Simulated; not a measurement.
# Sn2BO2: the cost of one run

Program: an electronic-structure code. Level of theory: DFT PBE+D3(BJ), scalar-relativistic, plane waves, PAW. These are calculated values, not measurements.

4 further runs of the same task are left out: 4 set aside as unsound or not needed.

### Step 1. The starting structure

Symmetry: Pmm2, No. 25, orthorhombic system. Conventional cell: a = 3.821 Å, b = 3.821 Å, c = 17.864 Å, α = 90.00°, β = 90.00°, γ = 90.00°. Sn (site symmetry mm2) is surrounded by 4 O at 2.25 Å. Around O (site symmetry mm2) lie 4 Sn at 2.25 Å. Sn (site symmetry mm2) is surrounded by 4 O at 2.25 Å and 2 B at 2.35 Å. B (site symmetry mm2) has 2 Sn at 2.35 Å as nearest neighbours.

As a file:

```
CELL_PARAMETERS angstrom
3.82056 -0.00001 0.00000
0.00001 3.82056 0.00000
0.00000 0.00000 17.86405
ATOMIC_POSITIONS crystal
Sn 0.75000 0.25000 0.22391
O 0.25000 0.25000 0.29008
O 0.75000 0.75000 0.29008
Sn 0.25000 0.75000 0.35625
B 0.25000 0.25000 0.43325
```

This is the geometry of the first run shown, built on a cell relaxed beforehand with the same method.

### Step 2. The scan

Atoms count from 1 in the order of the input.

B is moved over the surface cell; relaxed at each place: the height of the adsorbate's atoms; substrate rigid; the origin of the map has the adsorbate above Sn4.

The axes are (1) position of B5 along the first surface vector, from above Sn4: 8 values from 0.000 to 0.875, periodic; (2) position of B5 along the second surface vector, from above Sn4: 8 values from 0.000 to 0.875, periodic.

Relaxed at each point: the height of the adsorbate's atoms; substrate rigid. Points are written as (first, second).

The two vectors of the plane (Å): (3.821, 0.000, 0.000); (0.000, 3.821, 0.000).

### Step 3. The run at (0/8, 4/8) of the map's two axes

The input, input.yaml:

```yaml
crystal:
  lattice:
    - [3.8205591921, -1.44263e-05, 0.0]
    - [1.45051e-05, 3.8205591921, 0.0]
    - [0.0, 0.0, 17.8640527337]
  atoms:
    - { symbol: Sn, position: [0.7499972384, 0.2500027616, 0.223913356] }
    - { symbol: O, position: [0.2499972384, 0.2500027616, 0.2900812287] }
    - { symbol: O, position: [0.7499972384, 0.7500027616, 0.2900812287] }
    - { symbol: Sn, position: [0.2499972384, 0.7500027616, 0.3562491014] }
    - { symbol: B, position: [0.2499972384, 1.2500027616, 0.4332480187], spin: 1.0 }
basis:
  ecutwfc: 420
kpoints:
  mp_grid: { grid: [7, 7, 1] }
hamiltonian:
  xc: pbe
  dispersion: d3bj
scf:
  occupations: { method: gaussian, width: 0.05 }
output:
  forces: true
  eigenvalues: true
  populations: true
magnetization:
  spin_polarized: true
relax:
  adjacent_minimum: "off"
  f_tol: 0.025
  max_steps: 16
  constraints: [{ sites: [0, 1, 2, 3] }, { sites: [4], fix: xy }]
efield:
  axis: 3
  dipole_correction: true
  ramp_width: 0.04
```

Launch:

```sh
$ dft run input.yaml --threads 1 --pin off --max-ram 3072MiB --backend cpu --events-out ev --progress --plain --runs-dir out
```

Q: Estimate wall time and peak memory on 1 thread of Intel Xeon 6975P-C (Granite Rapids), shared host.

About 90 s, with a peak of 0.57 GiB.
